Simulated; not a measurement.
# LaLu2O: what a guessed cell relaxes into

The task: take a trial cell of LaLu2O to zero force and stress.

Method: DFT PBE, scalar-relativistic, plane waves, PAW.

**1. The starting structure**

Symmetry: P6/mmm, No. 191, hexagonal system. Conventional cell: a = 4.533 Å, b = 4.533 Å, c = 5.565 Å, α = 90.00°, β = 90.00°, γ = 120.00°. Around La (site symmetry 6/mmm) lie 2 O at 2.78 Å. Lu (site symmetry -6m2) has 3 O at 2.62 Å and 3 Lu at 2.62 Å as nearest neighbours. Around O (site symmetry 6/mmm) lie 6 Lu at 2.62 Å and 2 La at 2.78 Å.

Structure file:

```cif
data_structure
_symmetry_space_group_name_H-M 'P 1'
_symmetry_Int_Tables_number 1
_cell_length_a 4.5328
_cell_length_b 4.5328
_cell_length_c 5.5652
_cell_angle_alpha 90.000
_cell_angle_beta 90.000
_cell_angle_gamma 120.000
_cell_volume 99.03
loop_
_atom_site_label
_atom_site_type_symbol
_atom_site_fract_x
_atom_site_fract_y
_atom_site_fract_z
_atom_site_occupancy
La1 La 0.00000 0.00000 0.00000 1
Lu1 Lu 0.33333 0.66667 0.50000 1
Lu2 Lu 0.66667 0.33333 0.50000 1
O1 O 0.00000 0.00000 0.50000 1
```

A structure generator made this guess: random cell by space group and Wyckoff sites (P6/mmm, No. 191). Its size is a rough estimate.

**2. Probe: one point on a coarse mesh**

The input, input.yaml:

```yaml
crystal:
  lattice:
    - [4.53284464, 0.0, 0.0]
    - [-2.26642232, 3.92555861, 0.0]
    - [0.0, 0.0, 5.56522013]
  atoms:
    - { symbol: La, position: [0.0, 0.0, 0.0] }
    - { symbol: Lu, position: [0.33333333, 0.66666667, 0.5] }
    - { symbol: Lu, position: [0.66666667, 0.33333333, 0.5] }
    - { symbol: O, position: [0.0, 0.0, 0.5] }
basis:
  ecutwfc: 420
kpoints:
  mp_grid: { grid: [6, 6, 4] }
hamiltonian:
  xc: pbe
scf:
  occupations: { method: gaussian, width: 0.1 }
  lower_state_search: "off"
output:
  forces: true
  stress: true
  eigenvalues: true
```

Run with:

```console
> dft run input.yaml --threads 1 --pin off --max-ram 2560MiB --backend cpu --events-out ev --progress --plain --runs-dir out
```

Output (excerpt; [...] marks lines left out):

```text
Warning: RAYON_NUM_THREADS=1 ignored (pool sized by the plan → 1); use --threads N
[...]
Pseudopotentials: kind: paw
Pseudopotential: La, paw, valence charge 11, recommended cutoff 420 eV (normal), La.paw
Pseudopotential: Lu, paw, valence charge 25, recommended cutoff 420 eV (normal), Lu.paw
Pseudopotential: O, paw, valence charge 6, recommended cutoff 420 eV (normal), O.paw
Functional definition: PBE
[...]
Crystal: 4 atoms, lattice volume = 99.027 Å³
Basis set: ecut = 420 eV, 1897 PW (Γ), exchange–correlation on 64×64×80 points (8 copies of the dense FFT grid, shifted against one another)
Bands: 41, of which v1, the nominal top of the filled ones, is band 34 counted from 1 (33 counted from 0)
Symmetry: 24 space group operations
[...]
SCF converged after 11 iterations
Free energy (F): -36280.069453 eV
[...]
E sigma→0 (E₀):  -36280.052179 eV
Entropy (-TS):   -0.034549 eV (-8.637 meV/atom)
Fermi energy:    12.666432 eV
[...]
--- Forces (eV/Å), atoms counted from 1 ---
  atom   1  La    -0.00000000    -0.00000000     0.00000000
  atom   2  Lu     0.00000000    -0.00000000     0.00000000
  atom   3  Lu    -0.00000000     0.00000000     0.00000000
  atom   4  O      0.00000000     0.00000000     0.00000000
[...]
--- Stress (GPa, compression-positive) ---
        5.880451      -0.000000       0.000000
       -0.000000       5.880451       0.000000
        0.000000       0.000000      -8.965202
  P = ⅓ Tr σ = 0.9319 GPa (9.319 kbar)
--- Band table (eV; the first three rows and the last of 21) ---
[...]
```

It took 5 s on 1 thread of Intel Xeon Platinum 8488C (Sapphire Rapids), shared host; peak memory 0.48 GiB.

Read-out: pressure 0.9 GPa, largest force 0.00 eV/Å, gap on this mesh none (metal). A cheap, loose relaxation comes first.

[end of part 1 of 3]
